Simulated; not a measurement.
I need energies of removing a hydrogen of CH2BClOSe, SMILES ClB1OC1[SeH]. Use the program's Python interface. Level of theory (for the species named): r2scan0, cc-pVDZ basis, multiplicity 1.

`ch2bclose.xyz`
```text
7

Cl   -2.32020   -1.90420    0.43730
B    -0.79570   -1.05540   -0.08300
O     0.67380   -1.01660   -0.02360
C     0.18870    0.19410    0.25550
Se    0.33180    1.42750   -1.22920
H     0.21070    0.49990    1.32130
H     1.77220    1.78670   -0.72390
```

Script `ch2bclose.py`:
```python
# -*- coding: utf-8 -*-
"""Cost of removing each kind of hydrogen from CH2BClOSe, fragments frozen."""

import logging
import sys

import dft as az

logging.basicConfig(stream=sys.stdout, format="%(levelname)s:%(name)s:%(message)s")
logger = logging.getLogger("run")
logger.setLevel(logging.INFO)


def energy(molecule, charge=0, unpaired=0):
    calc = (
        molecule.calculation()
        .basis(gaussian="cc-pVDZ")
        .functional("r2scan0")
    )
    if charge:
        calc = calc.charge(charge)
    if unpaired:
        calc = calc.spin("collinear", total=unpaired)
    return calc.run().report["free_energy_ev"]

def without(molecule, index):
    rest = az.Crystal.molecule()
    for i, site in enumerate(molecule.cartesian_sites):
        if i != index:
            rest = rest.atom(site.symbol, site.position_ang)
    return rest


def main():
    ch2bclose = az.Crystal.molecule_from_extxyz("ch2bclose.xyz")

    whole = energy(ch2bclose, 0)
    hydrogen = energy(az.Crystal.molecule().atom("H", (0, 0, 0)), 0, 1)
    logger.info(f"E(molecule) = {whole:.5f} eV, E(H) = {hydrogen:.5f} eV")
    for index in [5, 6]:
        radical = energy(without(ch2bclose, index), 0, 1)
        logger.info(f"H{index}: homolysis {23.060548 * (radical + hydrogen - whole):.1f} kcal/mol")
        anion = energy(without(ch2bclose, index), -1)
        logger.info(f"H{index}: loss of a proton {23.060548 * (anion - whole):.1f} kcal/mol")


if __name__ == "__main__":
    main()
```

Running `python ch2bclose.py` prints:
```text
INFO:run:E(molecule) = -81659.72615 eV, E(H) = -13.58463 eV
INFO:run:H5: homolysis 100.1 kcal/mol
INFO:run:H5: loss of a proton 394.8 kcal/mol
INFO:run:H6: homolysis 71.1 kcal/mol
INFO:run:H6: loss of a proton 345.6 kcal/mol
```

Reading the output:
- Total energies depend on the basis set; only differences at equal settings carry meaning.
- The geometry is a force-field or estimated start, not a minimum of this method, and the basis set is short of its limit. All parts are taken at fixed geometry, without zero-point energy.
- The spin-orbit lowering of heavy atoms is left out.
- Anions want diffuse functions, which this basis lacks.
- Hardware and time: 72 s on 1 thread of Arm Neoverse V1, with other jobs on the host, peak memory 0.42 GiB.
